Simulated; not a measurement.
# Ba3YW: a trial structure relaxed, part 2 of 3

The task: take a trial cell of Ba3YW to zero force and stress.

DFT PBE, scalar-relativistic, plane waves, PAW.

### 4 Final relaxation

The end of the coarse run is made exact in the group found at a tolerance of 0.06 Å and reduced to its primitive cell.

Contents of input.yaml:

```yaml
crystal:
  lattice:
    - [4.3635411308, 0.0, 0.0]
    - [0.0, 4.3635411308, 0.0]
    - [0.0, 0.0, 11.250238328]
  atoms:
    - { symbol: Ba, position: [0.0, 0.0, 0.2653020017] }
    - { symbol: Ba, position: [0.0, 0.0, 0.7346979983] }
    - { symbol: Ba, position: [0.5, 0.5, 0.0] }
    - { symbol: "Y", position: [0.5, 0.5, 0.5] }
    - { symbol: W, position: [0.0, 0.0, 0.0] }
basis:
  ecutwfc: 420
kpoints:
  mp_grid: { grid: [8, 8, 4] }
hamiltonian:
  xc: pbe
scf:
  occupations: { method: gaussian, width: 0.1 }
output:
  forces: true
  stress: true
  eigenvalues: true
  write_density: true
  write_potential: true
  elf: true
  volumetric_format: npy
relax:
  adjacent_minimum: "off"
  f_tol: 0.01
  max_steps: 80
  cell: { stress_tol: 0.05 }
```

Run with:

```bash
dft run input.yaml --threads 1 --pin off --max-ram 2560MiB --backend cpu --events-out ev --progress --plain --runs-dir out
```

What it wrote:

```text
Warning: RAYON_NUM_THREADS=1 ignored (pool sized by the plan → 1); use --threads N
Engine: dft, aarch64-unknown-linux-gnu
Pseudopotentials: kind: paw
Pseudopotential: Ba, paw, valence charge 10, recommended cutoff 420 eV (normal), Ba.paw
Pseudopotential: Y, paw, valence charge 11, recommended cutoff 420 eV (normal), Y.paw
Pseudopotential: W, paw, valence charge 14, recommended cutoff 420 eV (normal), W.paw
Functional definition: PBE
  parameter kappa = 0.804
  parameter beta = 0.06672455060314922
  exchange = pbe_x(kappa = kappa, mu = beta*pi^2/3)
  correlation = pbe_c(beta = beta)
Crystal: 5 atoms, lattice volume = 214.210 Å³
Basis set: ecut = 420 eV, 4189 PW (Γ), exchange–correlation on 60×60×160 points (8 copies of the dense FFT grid, shifted against one another)
Bands: 33, of which v1, the nominal top of the filled ones, is band 28 counted from 1 (27 counted from 0)
Symmetry: 16 space group operations
Space group: P4/mmm (ITA 123), of the structure as read, at distance tolerance 6.0e-5 Å
k-points: 45 of 256
Non-local potential: Ba, projectors of the file, l = 0: 3, l = 1: 2, l = 2: 2, l = 3: 2
Non-local potential: Y, projectors of the file, l = 0: 3, l = 1: 2, l = 2: 2, l = 3: 1
Non-local potential: W, projectors of the file, l = 0: 3, l = 1: 2, l = 2: 2, l = 3: 1
PAW form: soft (Blöchl's): semilocal exchange-correlation on the pseudo side does not see the compensation charge
PAW one-centre angular grid: Ba, 194 points (default); XC on 64 Gauss nodes
PAW one-centre angular grid: Y, 590 points (default); XC on 64 Gauss nodes
PAW one-centre angular grid: W, 590 points (default); XC on 64 Gauss nodes
Initial density: superposition of atomic densities (neutral atoms: chi_scale 0, normalization atom), corrected by the library's trained network
Initial wavefunctions: pseudopotential atomic-orbital guess
Functional: x = pbe(κ = 0.804, μ = 0.2195149727645171), c = pbe(β = 0.06672455060314922)
SCF iter   1: F=—  HF=-32076.479616 eV  |F-HF|=—  |Δ(HF+E_count)|=         —  Δρ=1.74e-2  dr2=5.78e0  ethr=1.77e-3  ⟨swp⟩=6.8  Hψ=7327  notcnv=0
preconditioner: auto → Kerker (q_TF=auto, 2.175 Å⁻¹)  [metal: Δε(μ)=0.008 eV  Ē_g=8.027 eV  σ=0.100 eV  W_gap=0.04  n_scr=38 (ndim 8)  ℏωp=14.6 eV  f_vac=0.000  D(μ)=11.25/eV (n_scr^D=94)]
SCF iter   2: F=—  HF=-32076.368252 eV  |F-HF|=—  |Δ(HF+E_count)|=   1.11e-1  Δρ=5.17e-3  dr2=3.69e-1  ethr=1.77e-3  ⟨swp⟩=1.1  Hψ=1848  notcnv=0
SCF iter   3: F=—  HF=-32076.358862 eV  |F-HF|=—  |Δ(HF+E_count)|=   9.39e-3  Δρ=1.42e-3  dr2=1.19e-2  ethr=6.71e-4  ⟨swp⟩=1.1  Hψ=1487  notcnv=0  defer=1
SCF iter   4: F=—  HF=-32076.358507 eV  |F-HF|=—  |Δ(HF+E_count)|=   3.55e-4  Δρ=6.23e-4  dr2=1.28e-3  ethr=2.16e-5  ⟨swp⟩=2.0  Hψ=2727  notcnv=0  defer=2
SCF iter   5: F=—  HF=-32076.358433 eV  |F-HF|=—  |Δ(HF+E_count)|=   7.36e-5  Δρ=1.68e-4  dr2=1.18e-4  ethr=2.32e-6  ⟨swp⟩=2.2  Hψ=1960  notcnv=0  defer=2
SCF iter   6: F=—  HF=-32076.358440 eV  |F-HF|=—  |Δ(HF+E_count)|=   6.65e-6  Δρ=5.97e-5  dr2=1.34e-5  ethr=2.14e-7  ⟨swp⟩=2.0  Hψ=2519  notcnv=0  defer=2
SCF iter   7: F=—  HF=-32076.358286 eV  |F-HF|=—  |Δ(HF+E_count)|=   1.54e-4  Δρ=2.22e-5  dr2=1.60e-6  ethr=2.43e-8  ⟨swp⟩=2.0  Hψ=2042  notcnv=0  defer=1
SCF iter   8: F=—  HF=-32076.358286 eV  |F-HF|=—  |Δ(HF+E_count)|=   1.96e-7  Δρ=4.77e-6  dr2=1.14e-7  ethr=2.90e-9  ⟨swp⟩=2.0  Hψ=2387  notcnv=0  defer=1
SCF iter   9: F=-32076.358286 eV  HF=-32076.358286 eV  |F-HF|=9.28e-9  |Δ(HF+E_count)|=   4.16e-9  Δρ=1.35e-6  dr2=1.37e-8  ethr=1.82e-10  ⟨swp⟩=11.7  Hψ=12707  notcnv=0
SCF 1 converged in 9 iterations: F = -32076.358286 eV  dr2 = 1.37e-8
relax step   1: F+E_penalty+E_count = -32076.35828645 eV  Δ(F+E_penalty+E_count) = +0.000e0 eV  max|allowed force component| = 7.273e-2 eV/Å  Δτ_max = 0.0000 Å  P = +0.089 GPa  Ω = 214.210 Å³  (9 SCF iters, dr2 threshold 1.00e-7 eV, accepted)
Crystal: 5 atoms, lattice volume = 214.919 Å³
Basis set: ecut = 420 eV, 4229 PW (Γ), exchange–correlation on 60×60×160 points (8 copies of the dense FFT grid, shifted against one another)
Initial density: handed on by an earlier stage of this run
Initial wavefunctions: those handed on with the density
iter 1 solved again at ethr=9.16e-4 eV; its pass at ethr=3.10e-3 eV (dr2=5.04e-1 eV) is discarded
SCF iter   1: F=—  HF=-32076.380431 eV  |F-HF|=—  |Δ(HF+E_count)|=         —  Δρ=4.70e-3  dr2=4.89e-1  ethr=9.16e-4  ⟨swp⟩=1.0  Hψ=7507  notcnv=0
preconditioner: auto → Kerker (q_TF=auto, 2.174 Å⁻¹)  [metal: Δε(μ)=0.008 eV  Ē_g=8.048 eV  σ=0.100 eV  W_gap=0.04  n_scr=38 (ndim 8)  ℏωp=14.6 eV  f_vac=0.000  D(μ)=11.51/eV (n_scr^D=102)]
SCF iter   2: F=—  HF=-32076.370754 eV  |F-HF|=—  |Δ(HF+E_count)|=   9.68e-3  Δρ=1.19e-3  dr2=2.79e-2  ethr=8.89e-4  ⟨swp⟩=1.0  Hψ=1485  notcnv=0
SCF iter   3: F=—  HF=-32076.369795 eV  |F-HF|=—  |Δ(HF+E_count)|=   9.59e-4  Δρ=3.47e-4  dr2=5.74e-4  ethr=5.08e-5  ⟨swp⟩=2.0  Hψ=1554  notcnv=0
SCF iter   4: F=—  HF=-32076.369790 eV  |F-HF|=—  |Δ(HF+E_count)|=   5.51e-6  Δρ=1.36e-4  dr2=1.06e-4  ethr=1.04e-6  ⟨swp⟩=2.0  Hψ=2634  notcnv=0
SCF iter   5: F=—  HF=-32076.369628 eV  |F-HF|=—  |Δ(HF+E_count)|=   1.62e-4  Δρ=2.95e-5  dr2=6.63e-6  ethr=1.93e-7  ⟨swp⟩=1.2  Hψ=1499  notcnv=0
SCF iter   6: F=—  HF=-32076.369628 eV  |F-HF|=—  |Δ(HF+E_count)|=   4.88e-8  Δρ=7.86e-6  dr2=7.17e-7  ethr=1.21e-8  ⟨swp⟩=2.0  Hψ=2643  notcnv=0
SCF iter   7: F=-32076.369628 eV  HF=-32076.369628 eV  |F-HF|=2.90e-8  |Δ(HF+E_count)|=   1.54e-8  Δρ=2.80e-6  dr2=5.55e-8  ethr=6.01e-10  ⟨swp⟩=11.9  Hψ=13207  notcnv=0
SCF 2 converged in 7 iterations: F = -32076.369628 eV  dr2 = 5.55e-8
relax step   2: F+E_penalty+E_count = -32076.36962810 eV  Δ(F+E_penalty+E_count) = -1.134e-2 eV  max|allowed force component| = 3.853e-2 eV/Å  Δτ_max = 0.0303 Å  P = -0.027 GPa  Ω = 214.919 Å³  energy of the carried Pulay correction = -2.078e-5 eV  (7 SCF iters, dr2 threshold 3.31e-7 eV, accepted)
Crystal: 5 atoms, lattice volume = 212.393 Å³
Basis set: ecut = 420 eV, 4219 PW (Γ), exchange–correlation on 60×60×160 points (8 copies of the dense FFT grid, shifted against one another)
SCF iter   1: F=—  HF=-32076.475760 eV  |F-HF|=—  |Δ(HF+E_count)|=         —  Δρ=1.29e-2  dr2=3.49e0  ethr=3.10e-3  ⟨swp⟩=9.0  Hψ=7791  notcnv=0
preconditioner: auto → Kerker (q_TF=auto, 2.178 Å⁻¹)  [metal: Δε(μ)=0.018 eV  Ē_g=8.002 eV  σ=0.100 eV  W_gap=0.10  n_scr=38 (ndim 8)  ℏωp=14.6 eV  f_vac=0.000  D(μ)=8.83/eV (n_scr^D=64)]
SCF iter   2: F=—  HF=-32076.395801 eV  |F-HF|=—  |Δ(HF+E_count)|=   8.00e-2  Δρ=3.50e-3  dr2=2.28e-1  ethr=3.10e-3  ⟨swp⟩=1.6  Hψ=1890  notcnv=0
SCF iter   3: F=—  HF=-32076.387223 eV  |F-HF|=—  |Δ(HF+E_count)|=   8.58e-3  Δρ=1.03e-3  dr2=3.87e-3  ethr=4.15e-4  ⟨swp⟩=2.1  Hψ=1835  notcnv=0  defer=2
SCF iter   4: F=—  HF=-32076.386073 eV  |F-HF|=—  |Δ(HF+E_count)|=   1.15e-3  Δρ=3.64e-4  dr2=5.81e-4  ethr=7.04e-6  ⟨swp⟩=2.6  Hψ=2766  notcnv=0  defer=2
SCF iter   5: F=—  HF=-32076.386046 eV  |F-HF|=—  |Δ(HF+E_count)|=   2.66e-5  Δρ=1.37e-4  dr2=6.33e-5  ethr=1.06e-6  ⟨swp⟩=2.4  Hψ=2555  notcnv=0  defer=2
SCF iter   6: F=—  HF=-32076.385877 eV  |F-HF|=—  |Δ(HF+E_count)|=   1.69e-4  Δρ=6.41e-5  dr2=1.98e-5  ethr=1.15e-7  ⟨swp⟩=2.1  Hψ=2733  notcnv=0  defer=3
SCF iter   7: F=—  HF=-32076.385876 eV  |F-HF|=—  |Δ(HF+E_count)|=   1.25e-6  Δρ=1.91e-5  dr2=1.44e-6  ethr=3.61e-8  ⟨swp⟩=1.7  Hψ=1731  notcnv=0  defer=3
SCF iter   8: F=-32076.385876 eV  HF=-32076.385876 eV  |F-HF|=5.38e-8  |Δ(HF+E_count)|=   9.52e-8  Δρ=4.35e-6  dr2=9.69e-8  ethr=6.66e-10  ⟨swp⟩=15.6  Hψ=17746  notcnv=0
SCF 3 converged in 8 iterations: F = -32076.385876 eV  dr2 = 9.69e-8
  Residual-converged pass: ⟨swp⟩=1.1  Hψ=1670  notcnv=0  max |occ|·‖R‖ = 7.1e-9 eV (tolerance 1.0e-8 eV)  dr2=9.69e-8  dr2_onsite=1.58e-9  max |Δocc| = 2.4e-10
relax step   3: F+E_penalty+E_count = -32076.38587609 eV  Δ(F+E_penalty+E_count) = -1.625e-2 eV  max|allowed force component| = 9.214e-3 eV/Å  Δτ_max = 0.0954 Å  P = +0.034 GPa  Ω = 212.393 Å³  energy of the carried Pulay correction = +5.359e-5 eV  (8 SCF iters, dr2 threshold 3.66e-7 eV, accepted)
Crystal: 5 atoms, lattice volume = 212.795 Å³
iter 1 solved again at ethr=1.21e-5 eV; its pass at ethr=3.10e-3 eV (dr2=6.64e-3 eV) is discarded
SCF iter   1: F=—  HF=-32076.386504 eV  |F-HF|=—  |Δ(HF+E_count)|=         —  Δρ=7.78e-4  dr2=5.65e-3  ethr=1.21e-5  ⟨swp⟩=2.0  Hψ=8726  notcnv=0
preconditioner: auto → Kerker (q_TF=auto, 2.178 Å⁻¹)  [metal: Δε(μ)=0.002 eV  Ē_g=8.070 eV  σ=0.100 eV  W_gap=0.01  n_scr=38 (ndim 8)  ℏωp=14.6 eV  f_vac=0.000  D(μ)=10.11/eV (n_scr^D=86)]
SCF iter   2: F=—  HF=-32076.386229 eV  |F-HF|=—  |Δ(HF+E_count)|=   2.75e-4  Δρ=2.39e-4  dr2=3.82e-4  ethr=1.03e-5  ⟨swp⟩=1.0  Hψ=1485  notcnv=0
SCF iter   3: F=—  HF=-32076.386226 eV  |F-HF|=—  |Δ(HF+E_count)|=   3.72e-6  Δρ=1.20e-4  dr2=4.09e-5  ethr=6.95e-7  ⟨swp⟩=2.1  Hψ=2410  notcnv=0
SCF iter   4: F=—  HF=-32076.386189 eV  |F-HF|=—  |Δ(HF+E_count)|=   3.67e-5  Δρ=4.00e-5  dr2=1.61e-5  ethr=7.44e-8  ⟨swp⟩=2.0  Hψ=2664  notcnv=0
SCF iter   5: F=—  HF=-32076.386059 eV  |F-HF|=—  |Δ(HF+E_count)|=   1.30e-4  Δρ=7.20e-6  dr2=2.39e-7  ethr=2.93e-8  ⟨swp⟩=1.6  Hψ=1707  notcnv=0
SCF iter   6: F=—  HF=-32076.386059 eV  |F-HF|=—  |Δ(HF+E_count)|=   6.51e-9  Δρ=2.94e-6  dr2=5.27e-8  ethr=6.53e-11  ⟨swp⟩=13.9  Hψ=16590  notcnv=0
SCF iter   7: F=-32076.386059 eV  HF=-32076.386059 eV  |F-HF|=2.80e-10  |Δ(HF+E_count)|=   1.16e-9  Δρ=6.39e-7  dr2=1.66e-9  ethr=6.53e-11  ⟨swp⟩=9.6  Hψ=11312  notcnv=0
SCF 4 converged in 7 iterations: F = -32076.386059 eV  dr2 = 1.66e-9
relax step   4: F+E_penalty+E_count = -32076.38605936 eV  Δ(F+E_penalty+E_count) = -1.833e-4 eV  max|allowed force component| = 2.120e-2 eV/Å  Δτ_max = 0.0039 Å  P = -0.003 GPa  Ω = 212.795 Å³  energy of the carried Pulay correction = +4.170e-5 eV  (7 SCF iters, dr2 threshold 3.59e-8 eV, accepted)
Crystal: 5 atoms, lattice volume = 212.902 Å³
iter 1 solved again at ethr=6.14e-5 eV; its pass at ethr=3.10e-3 eV (dr2=3.38e-2 eV) is discarded
SCF iter   1: F=—  HF=-32076.387219 eV  |F-HF|=—  |Δ(HF+E_count)|=         —  Δρ=1.33e-3  dr2=3.40e-2  ethr=6.14e-5  ⟨swp⟩=1.0  Hψ=6274  notcnv=0
preconditioner: auto → Kerker (q_TF=auto, 2.177 Å⁻¹)  [metal: Δε(μ)=0.008 eV  Ē_g=8.061 eV  σ=0.100 eV  W_gap=0.04  n_scr=38 (ndim 8)  ℏωp=14.6 eV  f_vac=0.000  D(μ)=9.77/eV (n_scr^D=84)]
SCF iter   2: F=—  HF=-32076.386461 eV  |F-HF|=—  |Δ(HF+E_count)|=   7.58e-4  Δρ=3.36e-4  dr2=2.26e-3  ethr=6.14e-5  ⟨swp⟩=1.0  Hψ=1486  notcnv=0
SCF iter   3: F=—  HF=-32076.386399 eV  |F-HF|=—  |Δ(HF+E_count)|=   6.22e-5  Δρ=1.17e-4  dr2=1.77e-5  ethr=4.12e-6  ⟨swp⟩=2.0  Hψ=1566  notcnv=0
SCF iter   4: F=—  HF=-32076.386231 eV  |F-HF|=—  |Δ(HF+E_count)|=   1.68e-4  Δρ=2.88e-5  dr2=1.67e-6  ethr=3.23e-8  ⟨swp⟩=2.8  Hψ=2849  notcnv=0
SCF iter   5: F=—  HF=-32076.386231 eV  |F-HF|=—  |Δ(HF+E_count)|=   1.87e-7  Δρ=7.65e-6  dr2=2.35e-7  ethr=3.03e-9  ⟨swp⟩=2.6  Hψ=2723  notcnv=0
SCF iter   6: F=—  HF=-32076.386231 eV  |F-HF|=—  |Δ(HF+E_count)|=   1.10e-8  Δρ=2.11e-6  dr2=2.93e-8  ethr=4.26e-10  ⟨swp⟩=2.6  Hψ=2687  notcnv=0
SCF iter   7: F=-32076.386231 eV  HF=-32076.386231 eV  |F-HF|=3.84e-9  |Δ(HF+E_count)|=  7.13e-10  Δρ=1.10e-6  dr2=5.48e-9  ethr=5.11e-11  ⟨swp⟩=10.6  Hψ=12672  notcnv=0
SCF 5 converged in 7 iterations: F = -32076.386231 eV  dr2 = 5.48e-9
relax step   5: F+E_penalty+E_count = -32076.38623115 eV  Δ(F+E_penalty+E_count) = -1.718e-4 eV  max|allowed force component| = 1.011e-3 eV/Å  Δτ_max = 0.0037 Å  P = -0.003 GPa  Ω = 212.902 Å³  energy of the carried Pulay correction = +3.853e-5 eV  (7 SCF iters, dr2 threshold 2.81e-8 eV, accepted)
Basis set: ecut = 420 eV, 4219 PW (Γ), exchange–correlation on 60×60×144 points (8 copies of the dense FFT grid, shifted against one another)
Initial wavefunctions: pseudopotential atomic-orbital guess (no wavefunctions were taken with the density)
iter 1 solved again at ethr=8.78e-7 eV; its pass at ethr=3.10e-3 eV (dr2=4.83e-4 eV) is discarded
SCF iter   1: F=—  HF=-32076.386240 eV  |F-HF|=—  |Δ(HF+E_count)|=         —  Δρ=4.41e-5  dr2=2.48e-7  ethr=8.78e-7  ⟨swp⟩=3.4  Hψ=11761  notcnv=0
eigensolver tolerance schedule: the retry pair's looser diagonalisation over-reported the residual by 1946.90 of it (diagonalisation noise at 1.23 of the residual, at the tolerance the schedule requests for it); recorded, not acted on — ethr = c·dr2/N_el stays at c = 1.0e-1
preconditioner: auto → Kerker (q_TF=auto, 2.177 Å⁻¹)  [metal: Δε(μ)=0.006 eV  Ē_g=8.062 eV  σ=0.100 eV  W_gap=0.03  n_scr=38 (ndim 8)  ℏωp=14.6 eV  f_vac=0.000  D(μ)=9.94/eV (n_scr^D=84)]
SCF iter   2: F=—  HF=-32076.386215 eV  |F-HF|=—  |Δ(HF+E_count)|=   2.43e-5  Δρ=2.25e-5  dr2=6.23e-8  ethr=4.51e-10  ⟨swp⟩=3.9  Hψ=3924  notcnv=0
SCF iter   3: F=—  HF=-32076.386223 eV  |F-HF|=—  |Δ(HF+E_count)|=   7.49e-6  Δρ=4.02e-6  dr2=7.08e-9  ethr=1.13e-10  ⟨swp⟩=2.7  Hψ=2547  notcnv=0
SCF iter   4: F=—  HF=-32076.386223 eV  |F-HF|=—  |Δ(HF+E_count)|=   2.21e-7  Δρ=3.80e-7  dr2=9.68e-10  ethr=1.29e-11  ⟨swp⟩=1.4  Hψ=1608  notcnv=0
SCF iter   5: F=—  HF=-32076.386223 eV  |F-HF|=—  |Δ(HF+E_count)|=  1.09e-11  Δρ=1.55e-7  dr2=1.96e-10  ethr=1.76e-12  ⟨swp⟩=1.8  Hψ=1522  notcnv=0
SCF iter   6: F=-32076.386223 eV  HF=-32076.386223 eV  |F-HF|=2.18e-11  |Δ(HF+E_count)|=  1.82e-11  Δρ=6.36e-8  dr2=3.33e-11  ethr=1.00e-12  ⟨swp⟩=7.0  Hψ=8510  notcnv=0
SCF 6 converged in 6 iterations: F = -32076.386223 eV  dr2 = 3.33e-11
relax step   6: F+E_penalty+E_count = -32076.38622300 eV  Δ(F+E_penalty+E_count) = +8.154e-6 eV  max|allowed force component| = 9.429e-4 eV/Å  Δτ_max = 0.0000 Å  P = -0.003 GPa  Ω = 212.902 Å³  stress off target by 5.32e-3 GPa  SCF on the basis re-selected at this cell (its energy is not comparable with the rows above)  (6 SCF iters)
basis re-selected at this cell: Δ(F+E_penalty+E_count) = +8.154e-6 eV, ΔP = -0.000 GPa vs the last step (what re-selecting the basis moved, of the pressure what is left beyond the Pulay correction that the steps carried, after the strain that the cell walked since its last selection, with what the two solves' SCF thresholds leave and, on support functions, any second-order correction that the steps lacked; it is no measure of the basis error at this ecutwfc). The dense FFT grid was sized anew with the basis: this SCF ran on 30×30×72 points, the steps before it on 30×30×80, so part of this shift can come from that change (see relax.cell in the input reference). This SCF's stress stands 5.32e-3 GPa from its target on what of the cell is left free (relax.cell.stress_tol is 5.00e-2 GPa) and its largest allowed force component is 9.43e-4 eV/Å (relax.f_tol is 1.00e-2 eV/Å): within both
SCF converged after 6 iterations
Free energy (F): -32076.386223 eV
Harris-Foulkes:  -32076.386223 eV  (|F-HF|=2.18e-11)
Internal energy: -32076.336497 eV  (E = F + TS)
E sigma→0 (E₀):  -32076.361360 eV
Entropy (-TS):   -0.049726 eV (-9.945 meV/atom)
Fermi energy:    7.981713 eV
--- Per-component energies (eV) ---
  E_band       = -572.058220
  E_kinetic    = 1254.672828
  E_local      = -3504.081735  (includes V_loc(G=0)·N_el)
  E_nonlocal   = 230.270241
  E_hartree    = 1285.116080
  E_xc         = -937.601364
  E_vxc        = -836.265595  (∫ρ·V_xc dr)
  E_paw        = -27067.083712  (= ΣΔE_a)
  E_vpaw       = -286.886320  (= ΣTr[D̂ρ^β])
  E_aug_tail   = -0.000062  (compensation charges beyond the density's cutoff)
  E_ewald      = -3337.628771
  E_smearing   = -0.049726  (= −TS)
  E_closure    = 0.000000  (closes the sum)
  Σ components = -32076.386223   (vs F -32076.386223, Δ=0.00e0)
--- Forces (eV/Å), atoms counted from 1 ---
  atom   1  Ba     0.00000000     0.00000000    -0.00094288
  atom   2  Ba     0.00000000     0.00000000     0.00094288
  atom   3  Ba     0.00000000     0.00000000     0.00000000
  atom   4  Y      0.00000000     0.00000000     0.00000000
  atom   5  W      0.00000000    -0.00000000     0.00000000
  max |Σ_I F_I| component: 1.08e-19 eV/Å
--- Stress (GPa, compression-positive) ---
       -0.001352       0.000000       0.000000
        0.000000      -0.001352       0.000000
        0.000000       0.000000      -0.005324
  P = ⅓ Tr σ = -0.0027 GPa (-0.027 kbar)
--- Band table (eV; the first three rows and the last of 45) ---
  k-point 0: bands = ["-65.1567", "-35.8324", "-29.5161", "-29.5161", "-29.3340", "-19.8243", "-19.8099", "-19.0435", "-15.8314", "-15.7310", "-15.7310", "-5.2879", "-5.1275", "-4.9881", "-4.9881", "-4.9800", "-4.9800", "-4.3546", "-4.2612", "-4.2612", "4.5384", "5.6160", "6.1673", "6.9584", "7.0668", "7.1436", "7.6130", "7.6187", "7.6187", "8.2088", "9.1768", "9.4253", "9.4253"]
  k-point 1: bands = ["-65.1567", "-35.8324", "-29.5161", "-29.5161", "-29.3340", "-19.8234", "-19.8108", "-19.0435", "-15.8314", "-15.7310", "-15.7310", "-5.2638", "-5.1501", "-4.9872", "-4.9872", "-4.9810", "-4.9810", "-4.3585", "-4.2612", "-4.2612", "4.6638", "5.4307", "6.1707", "6.9769", "7.0669", "7.2756", "7.5859", "7.6179", "7.6179", "8.0861", "9.2903", "9.3706", "9.3706"]
  k-point 2: bands = ["-65.1567", "-35.8324", "-29.5161", "-29.5161", "-29.3339", "-19.8223", "-19.8119", "-19.0435", "-15.8314", "-15.7310", "-15.7310", "-5.2093", "-5.2031", "-4.9857", "-4.9857", "-4.9825", "-4.9825", "-4.3624", "-4.2611", "-4.2611", "4.9042", "5.1370", "6.1742", "6.9963", "7.0669", "7.4793", "7.5601", "7.6171", "7.6171", "7.8691", "9.3244", "9.3244", "9.4356"]
  k-point 44: bands = ["-65.1566", "-35.8305", "-29.5197", "-29.5197", "-29.3334", "-19.7904", "-19.7820", "-19.0111", "-15.8275", "-15.7573", "-15.7573", "-5.2445", "-5.2445", "-5.2242", "-5.2242", "-5.1506", "-5.0845", "-4.5111", "-4.5111", "-4.3489", "6.0964", "6.6401", "6.6401", "7.1007", "7.5456", "7.6334", "7.9891", "8.0532", "8.2193", "8.2193", "8.7403", "8.7403", "8.9304"]
--- Relaxed structure (5 steps of the walk, 5 accepted, 1 SCFs on fresh bases) ---
  F+E_penalty+E_count = -32076.38622300 eV   max|allowed force component| = 9.429e-4 eV/Å   (the final SCF, on the basis selected at the relaxed cell)
  cell:  # Å, volume = 212.9018 Å³
    - [4.452756567191016, -5.969278836495209e-34, 0.0]
    - [-5.969278836495209e-34, 4.452756567191016, 0.0]
    - [0.0, 0.0, 10.737951530460819]
  atoms:
    - { symbol: Ba, position: [1.5530656841935473e-34, 1.3861731905990363e-35, 0.2758047232877421] }
    - { symbol: Ba, position: [1.470309075799575e-34, 6.896384032831028e-38, 0.724195276712258] }
    - { symbol: Ba, position: [0.5, 0.5, 0.0] }
    - { symbol: Y, position: [0.5, 0.5, 0.5] }
    - { symbol: W, position: [2.0771908706887055e-34, 1.3861731905990363e-35, 0.0] }
```

Run time: 4.2 min. Hardware: 1 thread of Arm Neoverse N1, shared host; peak memory 0.62 GiB.

Step by step:

| step | energy from step 1 (eV/cell) | largest force component (eV/Å) | pressure (GPa) | volume (Å³) |
| --- | --- | --- | --- | --- |
| 1 | 0.0000 | 0.0727 | 0.09 | 214.21 |
| 2 | -0.0113 | 0.0385 | -0.03 | 214.92 |
| 3 | -0.0276 | 0.0092 | 0.03 | 212.39 |
| 4 | -0.0278 | 0.0212 | 0.00 | 212.79 |
| 5 | -0.0279 | 0.0010 | 0.00 | 212.90 |
| 6 | -0.0279 | 0.0009 | 0.00 | 212.90 |

Step 1 is the start. Step 6 repeats the geometry before it on a plane-wave basis chosen anew for that cell, so its energy need not be comparable with the rows above.

|  | before | after | change |
| --- | --- | --- | --- |
| a (Å) | 4.364 | 4.453 | +2.0 % |
| b (Å) | 4.364 | 4.453 | +2.0 % |
| c (Å) | 11.250 | 10.738 | -4.6 % |
| volume (Å³/atom) | 42.84 | 42.58 | -0.6 % |
| shortest distance (Å) | 2.985 | 2.962 | -0.8 % |
| space group (0.01 Å) | P4/mmm | P4/mmm | same |

Forces and stress were held to the start's 16 operations: a distortion of lower symmetry was not tested.

Density in a lattice plane of the grid's cell (edges 4.45 and 10.74 Å, at 0.000 of the third edge), which holds Ba and W.

Ten even steps from '0' (0.03 e/Å³) to '9' (4.84 e/Å³):
```
8510000015
1000000000
0000000000
2100000001
1210000012
1210000012
2100000001
0000000000
0000000000
0000000000
0000000000
0000000000
2100000001
1210000012
1210000012
2100000001
0000000000
1000000000
8510000015
7920000029
```
Columns run along the first of these edges and rows up along the second, over one cell in 10 and 20 even steps from the bottom left corner. Atoms in the plane (fractional): Ba at (0.00, 0.28), Ba at (0.00, 0.72), W at (0.00, 0.00).

ELF in the same plane.

Ten even steps from ' ' (0.00) to '@' (0.86):
```
####======--======##
::::==++==--==++==::
--::::::::::::::::::
@@@@**..........**@@
  **@@==  ..  ==@@**
  ++@@==......==@@++
@@@@##::::==::::##@@
++==....==**==....==
....::==######==::..
----==**##%%##**==--
....::==######==::..
++==....==**==....==
@@@@##::::==::::##@@
  ++@@==......==@@++
  **@@==  ..  ==@@**
@@@@**..........**@@
--::::::::::::::::::
::::==++==--==++==::
####======--======##
  **==::------::==**
```
Columns run along the first of these edges and rows up along the second, over one cell in 10 and 20 even steps from the bottom left corner. Atoms in the plane (fractional): Ba at (0.00, 0.28), Ba at (0.00, 0.72), W at (0.00, 0.00).

Both are smooth fields of the valence electrons: close to the nuclei they are not physical.

Maxima of ELF outside the ion cores: 0.70 between the atoms, 2.2 Å from Y; 0.48 beside W, off the lines to its neighbours, 1.7 Å from W.

(Continued in part 3 of 3.)
